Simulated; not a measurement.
# SnW4: a trial structure relaxed

Where does this trial cell of SnW4 go when cell and atoms are let free?

Program: an electronic-structure code. Level of theory: DFT PBE, scalar-relativistic, plane waves, PAW. These are calculated values, not measurements.

### 1 The structure to begin with

The structure is cubic, space group P-43m (No. 215). The conventional cell has a = 4.737 Å, b = 4.737 Å, c = 4.737 Å, α = 90.00°, β = 90.00°, γ = 90.00°. Around Sn (site symmetry -43m) lie 4 W at 2.05 Å. W (site symmetry 3m) is surrounded by 1 Sn at 2.05 Å.

As a file:

```cif
data_structure
_symmetry_space_group_name_H-M 'P-43m'
_symmetry_Int_Tables_number 215
_cell_length_a 4.7371
_cell_length_b 4.7371
_cell_length_c 4.7371
_cell_angle_alpha 90.000
_cell_angle_beta 90.000
_cell_angle_gamma 90.000
_cell_volume 106.30
loop_
_atom_site_label
_atom_site_type_symbol
_atom_site_symmetry_multiplicity
_atom_site_Wyckoff_symbol
_atom_site_fract_x
_atom_site_fract_y
_atom_site_fract_z
_atom_site_occupancy
Sn1 Sn 1 a 0.00000 0.00000 0.00000 1
W1 W 4 e 0.25000 0.25000 0.25000 1
```

Recipe of the guess: species swapped into a database cell of SnI4 (P-43m, No. 215), with W on the I sites. Lengths come from tabulated atomic sizes and are only a guess.

### 2 The guess as it stands, on a coarse mesh

The input, input.yaml:

```yaml
crystal:
  lattice:
    - [4.73711327, 0.0, 0.0]
    - [0.0, 4.73711327, 0.0]
    - [0.0, 0.0, 4.73711327]
  atoms:
    - { symbol: Sn, position: [0.0, 0.0, 0.0] }
    - { symbol: W, position: [0.25, 0.25, 0.25] }
    - { symbol: W, position: [0.75, 0.75, 0.25] }
    - { symbol: W, position: [0.25, 0.75, 0.75] }
    - { symbol: W, position: [0.75, 0.25, 0.75] }
basis:
  ecutwfc: 420
kpoints:
  mp_grid: { grid: [4, 4, 4] }
hamiltonian:
  xc: pbe
scf:
  occupations: { method: gaussian, width: 0.1 }
  lower_state_search: "off"
output:
  forces: true
  stress: true
  eigenvalues: true
```

Started as:

```sh
$ dft run input.yaml --threads 1 --pin off --max-ram 2560MiB --backend cpu --events-out ev --progress --plain --runs-dir out
```

Log, cut to the lines that bear on the results:

```text
Warning: RAYON_NUM_THREADS=1 ignored (pool sized by the plan → 1); use --threads N
[...]
Pseudopotentials: kind: paw
Pseudopotential: Sn, paw, valence charge 14, recommended cutoff 420 eV (normal), Sn.paw
Pseudopotential: W, paw, valence charge 14, recommended cutoff 420 eV (normal), W.paw
Functional definition: PBE
[...]
Crystal: 5 atoms, lattice volume = 106.302 Å³
Basis set: ecut = 420 eV, 2103 PW (Γ), exchange–correlation on 64×64×64 points (8 copies of the dense FFT grid, shifted against one another)
Bands: 42, of which v1, the nominal top of the filled ones, is band 35 counted from 1 (34 counted from 0)
Symmetry: 24 space group operations
Space group: P-43m (ITA 215), of the structure as read, at distance tolerance 4.7e-5 Å
k-points: 10 of 64 (time reversal used)
[...]
SCF iter   1: F=—  HF=-47534.730869 eV  |F-HF|=—  |Δ(HF+E_count)|=         —  Δρ=6.81e-3  dr2=3.64e-2  ethr=1.77e-3  ⟨swp⟩=6.3  Hψ=1805  notcnv=0
[...]
SCF iter   6: F=-47534.726564 eV  HF=-47534.726564 eV  |F-HF|=3.05e-8  |Δ(HF+E_count)|=   3.96e-9  Δρ=5.49e-6  dr2=2.92e-8  ethr=1.43e-10  ⟨swp⟩=10.2  Hψ=2098  notcnv=0
[...]
SCF converged after 6 iterations
Free energy (F): -47534.726564 eV
[...]
E sigma→0 (E₀):  -47534.707026 eV
Entropy (-TS):   -0.039077 eV (-7.815 meV/atom)
Fermi energy:    15.174748 eV
[...]
--- Forces (eV/Å), atoms counted from 1 ---
  atom   1  Sn    -0.00000000     0.00000000     0.00000000
  atom   2  W     12.16545967    12.16545967    12.16545967
  atom   3  W    -12.16545967   -12.16545967    12.16545967
  atom   4  W     12.16545967   -12.16545967   -12.16545967
  atom   5  W    -12.16545967    12.16545967   -12.16545967
[...]
--- Stress (GPa, compression-positive) ---
       46.721659      -0.000000       0.000000
       -0.000000      46.721659       0.000000
        0.000000       0.000000      46.721659
  P = ⅓ Tr σ = 46.7217 GPa (467.217 kbar)
--- Band table (eV; the first three rows and the last of 10) ---
[...]
```

Wall time 3.6 s (1 thread of Arm Neoverse V1, shared host); peak memory 0.34 GiB.

From the probe: pressure 46.7 GPa, largest force 21.07 eV/Å, gap on this mesh none (metal). A cheap, loose relaxation comes first.

### 3 Rough relaxation on the coarse mesh

input.yaml, as its differences from that of step 2:

```diff
@@ -24 +24,6 @@
   eigenvalues: true
+relax:
+  adjacent_minimum: "off"
+  f_tol: 0.04
+  max_steps: 70
+  cell: { stress_tol: 0.4 }
```

Started as:

```sh
$ dft run input.yaml --threads 1 --pin off --max-ram 2560MiB --backend cpu --events-out ev --progress --plain --runs-dir out
```

Log:

```text
Warning: RAYON_NUM_THREADS=1 ignored (pool sized by the plan → 1); use --threads N
Engine: dft, aarch64-unknown-linux-gnu
[... 4 set-up lines as earlier in the session ...]
  parameter kappa = 0.804
  parameter beta = 0.06672455060314922
  exchange = pbe_x(kappa = kappa, mu = beta*pi^2/3)
  correlation = pbe_c(beta = beta)
Crystal: 5 atoms, lattice volume = 106.302 Å³
Basis set: ecut = 420 eV, 2103 PW (Γ), exchange–correlation on 64×64×64 points (8 copies of the dense FFT grid, shifted against one another)
Bands: 42, of which v1, the nominal top of the filled ones, is band 35 counted from 1 (34 counted from 0)
[... 2 set-up lines as earlier in the session ...]
k-points: 10 of 64 (time reversal used)
Non-local potential: Sn, projectors of the file, l = 0: 2, l = 1: 2, l = 2: 2, l = 3: 2
Non-local potential: W, projectors of the file, l = 0: 3, l = 1: 2, l = 2: 2, l = 3: 1
PAW form: soft (Blöchl's): semilocal exchange-correlation on the pseudo side does not see the compensation charge
PAW one-centre angular grid: Sn, 590 points (default); XC on 64 Gauss nodes
PAW one-centre angular grid: W, 590 points (default); XC on 64 Gauss nodes
Initial density: superposition of atomic densities (neutral atoms: chi_scale 0, normalization atom), corrected by the library's trained network
Initial wavefunctions: pseudopotential atomic-orbital guess
Functional: x = pbe(κ = 0.804, μ = 0.2195149727645171), c = pbe(β = 0.06672455060314922)
SCF iter   1: F=—  HF=-47534.730869 eV  |F-HF|=—  |Δ(HF+E_count)|=         —  Δρ=6.81e-3  dr2=3.64e-2  ethr=1.77e-3  ⟨swp⟩=6.3  Hψ=1805  notcnv=0
preconditioner: auto → Resta (q_TF=auto, 2.545 Å⁻¹)  ε∞=26.2  [insulator: Δε(μ)=0.148 eV  Ē_g=3.800 eV  σ=0.100 eV  W_gap=0.62  n_scr=26 (ndim 8)  ℏωp=19.1 eV  f_vac=0.000  D(μ)=7.32/eV (n_scr^D=80)  ε∞_Penn≈26.2]
SCF iter   2: F=—  HF=-47534.727674 eV  |F-HF|=—  |Δ(HF+E_count)|=   3.20e-3  Δρ=3.59e-3  dr2=1.06e-2  ethr=5.20e-5  ⟨swp⟩=2.0  Hψ=636  notcnv=0  defer=2
SCF iter   3: F=—  HF=-47534.726684 eV  |F-HF|=—  |Δ(HF+E_count)|=   9.89e-4  Δρ=4.42e-4  dr2=2.48e-4  ethr=1.52e-5  ⟨swp⟩=2.0  Hψ=540  notcnv=0  defer=2
SCF iter   4: F=—  HF=-47534.726677 eV  |F-HF|=—  |Δ(HF+E_count)|=   7.25e-6  Δρ=1.19e-4  dr2=7.95e-6  ethr=3.54e-7  ⟨swp⟩=2.4  Hψ=675  notcnv=0  defer=2
SCF iter   5: F=—  HF=-47534.726564 eV  |F-HF|=—  |Δ(HF+E_count)|=   1.13e-4  Δρ=2.43e-5  dr2=4.17e-7  ethr=1.14e-8  ⟨swp⟩=2.0  Hψ=582  notcnv=0  defer=2
SCF iter   6: F=-47534.726564 eV  HF=-47534.726564 eV  |F-HF|=3.05e-8  |Δ(HF+E_count)|=   3.96e-9  Δρ=5.49e-6  dr2=2.92e-8  ethr=1.43e-10  ⟨swp⟩=10.2  Hψ=2098  notcnv=0
SCF 1 converged in 6 iterations: F = -47534.726564 eV  dr2 = 2.92e-8
relax step   1: F+E_penalty+E_count = -47534.72656429 eV  Δ(F+E_penalty+E_count) = +0.000e0 eV  max|allowed force component| = 1.217e1 eV/Å  Δτ_max = 0.0000 Å  P = +46.722 GPa  Ω = 106.302 Å³  (6 SCF iters, dr2 threshold 1.00e-7 eV, accepted)
Crystal: 5 atoms, lattice volume = 109.573 Å³
Initial density: handed on by an earlier stage of this run
Initial wavefunctions: those handed on with the density
iter 1 solved again at ethr=9.72e-4 eV; its pass at ethr=3.10e-3 eV (dr2=6.81e-1 eV) is discarded
SCF iter   1: F=—  HF=-47546.936901 eV  |F-HF|=—  |Δ(HF+E_count)|=         —  Δρ=1.89e-2  dr2=6.85e-1  ethr=9.72e-4  ⟨swp⟩=1.0  Hψ=2344  notcnv=0
preconditioner: auto → Kerker (q_TF=auto, 2.532 Å⁻¹)  [metal: Δε(μ)=0.053 eV  Ē_g=8.612 eV  σ=0.100 eV  W_gap=0.28  n_scr=26 (ndim 8)  ℏωp=21.9 eV  f_vac=0.000  D(μ)=6.00/eV (n_scr^D=56)]
SCF iter   2: F=—  HF=-47546.838632 eV  |F-HF|=—  |Δ(HF+E_count)|=   9.83e-2  Δρ=1.14e-2  dr2=2.92e-1  ethr=9.72e-4  ⟨swp⟩=2.0  Hψ=464  notcnv=0
SCF iter   3: F=—  HF=-47546.773195 eV  |F-HF|=—  |Δ(HF+E_count)|=   6.54e-2  Δρ=1.74e-3  dr2=4.40e-3  ethr=4.17e-4  ⟨swp⟩=2.0  Hψ=638  notcnv=0  defer=3
SCF iter   4: F=—  HF=-47546.772653 eV  |F-HF|=—  |Δ(HF+E_count)|=   5.42e-4  Δρ=6.73e-4  dr2=3.95e-4  ethr=6.29e-6  ⟨swp⟩=2.1  Hψ=650  notcnv=0  defer=3
SCF iter   5: F=—  HF=-47546.772606 eV  |F-HF|=—  |Δ(HF+E_count)|=   4.76e-5  Δρ=1.37e-4  dr2=3.05e-5  ethr=5.64e-7  ⟨swp⟩=2.3  Hψ=558  notcnv=0  defer=3
SCF iter   6: F=—  HF=-47546.772602 eV  |F-HF|=—  |Δ(HF+E_count)|=   4.05e-6  Δρ=3.65e-5  dr2=1.79e-6  ethr=4.36e-8  ⟨swp⟩=2.0  Hψ=552  notcnv=0  defer=3
SCF iter   7: F=-47546.772602 eV  HF=-47546.772602 eV  |F-HF|=1.85e-8  |Δ(HF+E_count)|=   3.01e-7  Δρ=7.22e-6  dr2=5.89e-8  ethr=7.14e-10  ⟨swp⟩=8.9  Hψ=1807  notcnv=0
SCF 2 converged in 7 iterations: F = -47546.772602 eV  dr2 = 5.89e-8
relax step   2: F+E_penalty+E_count = -47546.77260153 eV  Δ(F+E_penalty+E_count) = -1.205e1 eV  max|allowed force component| = 5.729e0 eV/Å  Δτ_max = 0.1950 Å  P = +4.418 GPa  Ω = 109.573 Å³  energy of the carried Pulay correction = -3.436e-3 eV  (7 SCF iters, dr2 threshold 5.00e-7 eV, accepted)
Crystal: 5 atoms, lattice volume = 99.373 Å³
Basis set: ecut = 420 eV, 1935 PW (Γ), exchange–correlation on 64×64×64 points (8 copies of the dense FFT grid, shifted against one another)
iter 1 solved again at ethr=2.31e-3 eV; its pass at ethr=3.10e-3 eV (dr2=1.62e0 eV) is discarded
SCF iter   1: F=—  HF=-47553.136556 eV  |F-HF|=—  |Δ(HF+E_count)|=         —  Δρ=3.05e-2  dr2=1.64e0  ethr=2.31e-3  ⟨swp⟩=1.0  Hψ=2202  notcnv=0
preconditioner: auto → Kerker (q_TF=auto, 2.574 Å⁻¹)  [metal: Δε(μ)=0.052 eV  Ē_g=9.072 eV  σ=0.100 eV  W_gap=0.28  n_scr=26 (ndim 8)  ℏωp=23.0 eV  f_vac=0.000  D(μ)=11.22/eV (n_scr^D=170)]
SCF iter   2: F=—  HF=-47552.890513 eV  |F-HF|=—  |Δ(HF+E_count)|=   2.46e-1  Δρ=1.86e-2  dr2=6.83e-1  ethr=2.31e-3  ⟨swp⟩=1.9  Hψ=460  notcnv=0
SCF iter   3: F=—  HF=-47552.736742 eV  |F-HF|=—  |Δ(HF+E_count)|=   1.54e-1  Δρ=2.38e-3  dr2=3.50e-3  ethr=9.76e-4  ⟨swp⟩=2.8  Hψ=681  notcnv=0  defer=7
SCF iter   4: F=—  HF=-47552.737360 eV  |F-HF|=—  |Δ(HF+E_count)|=   6.18e-4  Δρ=6.62e-4  dr2=5.09e-4  ethr=5.00e-6  ⟨swp⟩=2.3  Hψ=703  notcnv=0  defer=7
SCF iter   5: F=—  HF=-47552.737287 eV  |F-HF|=—  |Δ(HF+E_count)|=   7.26e-5  Δρ=1.31e-4  dr2=2.59e-5  ethr=7.27e-7  ⟨swp⟩=2.0  Hψ=584  notcnv=0  defer=7
SCF iter   6: F=—  HF=-47552.737384 eV  |F-HF|=—  |Δ(HF+E_count)|=   9.63e-5  Δρ=4.77e-5  dr2=2.32e-6  ethr=3.70e-8  ⟨swp⟩=2.0  Hψ=595  notcnv=0  defer=7
SCF iter   7: F=-47552.737383 eV  HF=-47552.737383 eV  |F-HF|=4.67e-8  |Δ(HF+E_count)|=   2.89e-7  Δρ=1.02e-5  dr2=1.18e-7  ethr=7.14e-10  ⟨swp⟩=9.6  Hψ=1807  notcnv=0
SCF 3 converged in 7 iterations: F = -47552.737383 eV  dr2 = 1.18e-7
relax step   3: F+E_penalty+E_count = -47552.73738330 eV  Δ(F+E_penalty+E_count) = -5.965e0 eV  max|allowed force component| = 3.422e0 eV/Å  Δτ_max = 0.1943 Å  P = +9.374 GPa  Ω = 99.373 Å³  energy of the carried Pulay correction = +7.640e-3 eV  (7 SCF iters, dr2 threshold 5.00e-7 eV, accepted)
[... 11 lines left out ...]
relax step   4: F+E_penalty+E_count = -47552.88981335 eV  Δ(F+E_penalty+E_count) = -1.524e-1 eV  max|allowed force component| = 3.874e0 eV/Å  Δτ_max = 0.1954 Å  P = +37.526 GPa  Ω = 96.253 Å³  energy of the carried Pulay correction = +1.125e-2 eV  (7 SCF iters, dr2 threshold 5.00e-7 eV, accepted)
[... 11 lines left out ...]
relax step   5: F+E_penalty+E_count = -47554.60417882 eV  Δ(F+E_penalty+E_count) = -1.714e0 eV  max|allowed force component| = 1.062e0 eV/Å  Δτ_max = 0.0850 Å  P = +3.590 GPa  Ω = 105.826 Å³  energy of the carried Pulay correction = +5.087e-4 eV  (7 SCF iters, dr2 threshold 5.00e-7 eV, accepted)
[... 10 lines left out ...]
relax step   6: F+E_penalty+E_count = -47554.83228027 eV  Δ(F+E_penalty+E_count) = -2.281e-1 eV  max|allowed force component| = 2.052e-1 eV/Å  Δτ_max = 0.0510 Å  P = +3.647 GPa  Ω = 109.332 Å³  energy of the carried Pulay correction = -3.187e-3 eV  (6 SCF iters, dr2 threshold 5.00e-7 eV, accepted)
[... 12 lines left out ...]
relax step   7: F+E_penalty+E_count = -47554.85876808 eV  Δ(F+E_penalty+E_count) = -2.649e-2 eV  max|allowed force component| = 1.784e-2 eV/Å  Δτ_max = 0.0046 Å  P = -0.358 GPa  Ω = 112.644 Å³  energy of the carried Pulay correction = -6.568e-3 eV  (6 SCF iters, dr2 threshold 5.00e-7 eV, accepted)
[... 13 lines left out ...]
relax step   8: F+E_penalty+E_count = -47554.86096042 eV  Δ(F+E_penalty+E_count) = -2.192e-3 eV  max|allowed force component| = 1.789e-2 eV/Å  Δτ_max = 0.0000 Å  P = -0.468 GPa  Ω = 112.644 Å³  stress off target by 4.68e-1 GPa  SCF on the basis re-selected at this cell (its energy is not comparable with the rows above)  (6 SCF iters)
[... 15 lines left out ...]
relax step   9: F+E_penalty+E_count = -47554.86172059 eV  Δ(F+E_penalty+E_count) = -7.602e-4 eV  max|allowed force component| = 2.807e-3 eV/Å  Δτ_max = 0.0010 Å  P = +0.006 GPa  Ω = 112.187 Å³  energy of the carried Pulay correction = +1.506e-4 eV  (6 SCF iters, dr2 threshold 5.00e-7 eV, accepted)
iter 1 solved again at ethr=8.72e-8 eV; its pass at ethr=3.10e-3 eV (dr2=6.11e-5 eV) is discarded
SCF iter   1: F=—  HF=-47554.861554 eV  |F-HF|=—  |Δ(HF+E_count)|=         —  Δρ=1.01e-5  dr2=1.71e-8  ethr=8.72e-8  ⟨swp⟩=4.1  Hψ=2836  notcnv=0
eigensolver tolerance schedule: the retry pair's looser diagonalisation over-reported the residual by 3565.64 of it (diagonalisation noise at 0.11 of the residual, at the tolerance the schedule requests for it); recorded, not acted on — ethr = c·dr2/N_el stays at c = 1.0e-1
preconditioner: auto → Kerker (q_TF=auto, 2.522 Å⁻¹)  [metal: Δε(μ)=0.076 eV  Ē_g=9.084 eV  σ=0.100 eV  W_gap=0.40  n_scr=26 (ndim 8)  ℏωp=21.6 eV  f_vac=0.000  D(μ)=6.00/eV (n_scr^D=56)]
SCF iter   2: F=—  HF=-47554.861556 eV  |F-HF|=—  |Δ(HF+E_count)|=   2.17e-6  Δρ=5.35e-6  dr2=4.57e-9  ethr=2.45e-11  ⟨swp⟩=2.9  Hψ=895  notcnv=0
iter 3 did not close the SCF: its close was put off for the readings that it lacked (scf_convergence_deferred on its scf_iter line)
SCF iter   3: F=-47554.861556 eV  HF=-47554.861556 eV  |F-HF|=1.46e-11  |Δ(HF+E_count)|=   2.36e-9  Δρ=5.88e-7  dr2=8.56e-11  ethr=6.53e-12  ⟨swp⟩=2.5  Hψ=754  notcnv=0
iter 4 did not close the SCF: its close was put off for the readings that it lacked (scf_convergence_deferred on its scf_iter line)
SCF iter   4: F=-47554.861556 eV  HF=-47554.861556 eV  |F-HF|=0.00e0  |Δ(HF+E_count)|=  2.91e-11  Δρ=1.02e-7  dr2=1.44e-11  ethr=1.00e-12  ⟨swp⟩=1.0  Hψ=420  notcnv=0
iter 5 did not close the SCF: its close was put off for the readings that it lacked (scf_convergence_deferred on its scf_iter line)
SCF iter   5: F=-47554.861556 eV  HF=-47554.861556 eV  |F-HF|=7.28e-12  |Δ(HF+E_count)|=  7.28e-12  Δρ=2.19e-8  dr2=7.71e-13  ethr=1.00e-12  ⟨swp⟩=1.0  Hψ=420  notcnv=0
iter 6 did not close the SCF: its close was put off for the readings that it lacked (scf_convergence_deferred on its scf_iter line)
SCF iter   6: F=-47554.861556 eV  HF=-47554.861556 eV  |F-HF|=7.28e-12  |Δ(HF+E_count)|=  7.28e-12  Δρ=8.62e-9  dr2=1.08e-13  ethr=1.00e-12  ⟨swp⟩=1.0  Hψ=420  notcnv=0
SCF iter   7: F=-47554.861556 eV  HF=-47554.861556 eV  |F-HF|=2.91e-11  |Δ(HF+E_count)|=  3.64e-11  Δρ=1.64e-9  dr2=5.70e-15  ethr=1.00e-12  ⟨swp⟩=1.0  Hψ=880  notcnv=0
SCF 10 converged in 7 iterations: F = -47554.861556 eV  dr2 = 5.70e-15
relax step  10: F+E_penalty+E_count = -47554.86155616 eV  Δ(F+E_penalty+E_count) = +1.644e-4 eV  max|allowed force component| = 2.824e-3 eV/Å  Δτ_max = 0.0000 Å  P = +0.006 GPa  Ω = 112.187 Å³  stress off target by 6.41e-3 GPa  SCF on the basis re-selected at this cell (its energy is not comparable with the rows above)  (7 SCF iters)
basis re-selected at this cell: Δ(F+E_penalty+E_count) = +1.644e-4 eV, ΔP = +0.000 GPa vs the last step (what re-selecting the basis moved, of the pressure what is left beyond the Pulay correction that the steps carried, after the strain that the cell walked since its last selection, with what the two solves' SCF thresholds leave and, on support functions, any second-order correction that the steps lacked; it is no measure of the basis error at this ecutwfc). This SCF's stress stands 6.41e-3 GPa from its target on what of the cell is left free (relax.cell.stress_tol is 4.00e-1 GPa) and its largest allowed force component is 2.82e-3 eV/Å (relax.f_tol is 4.00e-2 eV/Å): within both
SCF converged after 7 iterations
Free energy (F): -47554.861556 eV
Harris-Foulkes:  -47554.861556 eV  (|F-HF|=2.91e-11)
Internal energy: -47554.831567 eV  (E = F + TS)
E sigma→0 (E₀):  -47554.846561 eV
Entropy (-TS):   -0.029989 eV (-5.998 meV/atom)
Fermi energy:    14.622958 eV
--- Per-component energies (eV) ---
  E_band       = -781.472780
  E_kinetic    = 1977.575953
  E_local      = -4834.776717  (includes V_loc(G=0)·N_el)
  E_nonlocal   = -18.916056
  E_hartree    = 1996.212716
  E_xc         = -1441.709551
  E_vxc        = -1040.004726  (∫ρ·V_xc dr)
  E_paw        = -38388.759594  (= ΣΔE_a)
  E_vpaw       = -857.776408  (= ΣTr[D̂ρ^β])
  E_aug_tail   = -0.000258  (compensation charges beyond the density's cutoff)
  E_ewald      = -6844.458060
  E_smearing   = -0.029989  (= −TS)
  E_closure    = 0.000000  (closes the sum)
  Σ components = -47554.861556   (vs F -47554.861556, Δ=0.00e0)
--- Forces (eV/Å), atoms counted from 1 ---
  atom   1  Sn     0.00000000     0.00000000    -0.00000000
  atom   2  W     -0.00282428    -0.00282428    -0.00282428
  atom   3  W      0.00282428     0.00282428    -0.00282428
  atom   4  W     -0.00282428     0.00282428     0.00282428
  atom   5  W      0.00282428    -0.00282428     0.00282428
  max |Σ_I F_I| component: 3.12e-17 eV/Å
--- Stress (GPa, compression-positive) ---
        0.006413      -0.000000      -0.000000
       -0.000000       0.006413      -0.000000
        0.000000      -0.000000       0.006413
  P = ⅓ Tr σ = 0.0064 GPa (0.064 kbar)
--- Band table (eV; the first three rows and the last of 10) ---
  k-point 0: bands = ["-59.4552", "-59.2666", "-59.2666", "-59.2666", "-24.7147", "-23.9830", "-23.9830", "-23.9830", "-23.8480", "-23.8480", "-23.2700", "-23.2700", "-23.2700", "-23.0423", "-23.0423", "-23.0423", "-6.5533", "-6.5533", "-6.5533", "-6.5016", "-6.5016", "5.2336", "9.8859", "10.1481", "10.1481", "10.1481", "11.9427", "11.9427", "12.1246", "13.7499", "13.7499", "13.7850", "13.7850", "13.7850", "14.7005", "14.7005", "14.7005", "16.8589", "16.8589", "16.8589", "17.3289", "17.3289"]
  k-point 1: bands = ["-59.4544", "-59.2674", "-59.2666", "-59.2666", "-24.7126", "-23.9998", "-23.9913", "-23.9913", "-23.8436", "-23.8211", "-23.2749", "-23.2626", "-23.2626", "-23.0563", "-23.0411", "-23.0411", "-6.5561", "-6.5541", "-6.5541", "-6.5014", "-6.4996", "5.6686", "9.3184", "10.1634", "10.5430", "10.5430", "11.8054", "12.0623", "12.2021", "12.6668", "13.4187", "13.4187", "13.7698", "13.8264", "14.2244", "14.2244", "15.6003", "15.7251", "16.4181", "16.4181", "17.0660", "17.1824"]
  k-point 2: bands = ["-59.4536", "-59.2682", "-59.2666", "-59.2666", "-24.7106", "-24.0127", "-23.9993", "-23.9993", "-23.8390", "-23.7976", "-23.2799", "-23.2554", "-23.2554", "-23.0708", "-23.0398", "-23.0398", "-6.5590", "-6.5550", "-6.5550", "-6.5011", "-6.4976", "6.3818", "8.2642", "10.3655", "11.2693", "11.2693", "11.6751", "12.1439", "12.2028", "12.4313", "12.4313", "12.5625", "13.5261", "14.0947", "14.1272", "14.1272", "14.4528", "16.1601", "16.1601", "16.5062", "16.8775", "16.9843"]
  k-point 9: bands = ["-59.4506", "-59.2681", "-59.2681", "-59.2681", "-24.7123", "-24.0480", "-24.0480", "-24.0480", "-23.7613", "-23.7613", "-23.2469", "-23.2469", "-23.2469", "-23.0599", "-23.0599", "-23.0599", "-6.5542", "-6.5542", "-6.5542", "-6.4957", "-6.4957", "6.3332", "10.0806", "10.0806", "10.0806", "11.5237", "11.9307", "11.9307", "11.9307", "12.9623", "12.9623", "12.9623", "13.2397", "13.2397", "14.6785", "15.0771", "15.0771", "15.0771", "16.3006", "16.3006", "16.3006", "17.2091"]
--- Relaxed structure (8 steps of the walk, 8 accepted, 2 SCFs on fresh bases) ---
  F+E_penalty+E_count = -47554.86155616 eV   max|allowed force component| = 2.824e-3 eV/Å   (the final SCF, on the basis selected at the relaxed cell)
  cell:  # Å, volume = 112.1873 Å³
    - [4.822970302927721, -2.664203089735676e-33, 4.794761776559254e-33]
    - [-2.664203089735676e-33, 4.822970302927721, 3.3125993729305646e-32]
    - [-9.071933839153594e-33, 3.3125993713180893e-32, 4.822970302927721]
  atoms:
    - { symbol: Sn, position: [1.0253556239610602e-18, -3.222546246734754e-18, 5.859174994063187e-19] }
    - { symbol: W, position: [0.3175523481223673, 0.3175523481223673, 0.31755234812236743] }
    - { symbol: W, position: [0.6824476518776326, 0.6824476518776326, 0.3175523481223673] }
    - { symbol: W, position: [0.31755234812236743, 0.6824476518776326, 0.6824476518776326] }
    - { symbol: W, position: [0.6824476518776326, 0.3175523481223673, 0.6824476518776326] }
```

Run time: 46 s. Hardware: 1 thread of Arm Neoverse V1, shared host; peak memory 0.38 GiB.

Relaxation path:

```
step  E - E(step 1) (eV/cell)  largest force component (eV/Å)  pressure (GPa)  volume (Å³)
   1                   0.0000                         12.1655           46.72       106.30
   2                 -12.0460                          5.7288            4.42       109.57
   3                 -18.0108                          3.4220            9.37        99.37
   4                 -18.1632                          3.8740           37.53        96.25
   5                 -19.8776                          1.0620            3.59       105.83
   6                 -20.1057                          0.2052            3.65       109.33
   7                 -20.1322                          0.0178           -0.36       112.64
   8                 -20.1344                          0.0179           -0.47       112.64
   9                 -20.1352                          0.0028            0.01       112.19
  10                 -20.1350                          0.0028            0.01       112.19
```

Step 1 is the start. Steps 8, 10 each repeat the geometry before them on a plane-wave basis chosen anew, so the energy can jump there without any move.

|  | before | after | change |
| --- | --- | --- | --- |
| a (Å) | 4.737 | 4.823 | +1.8 % |
| b (Å) | 4.737 | 4.823 | +1.8 % |
| c (Å) | 4.737 | 4.823 | +1.8 % |
| volume (Å³/atom) | 21.26 | 22.44 | +5.5 % |
| shortest distance (Å) | 2.051 | 2.489 | +21.3 % |
| space group (0.01 Å) | P-43m | P-43m | same |

Forces and stress were held to the start's 24 operations: a distortion of lower symmetry was not tested.

(Part 1 of 2 ends here.)
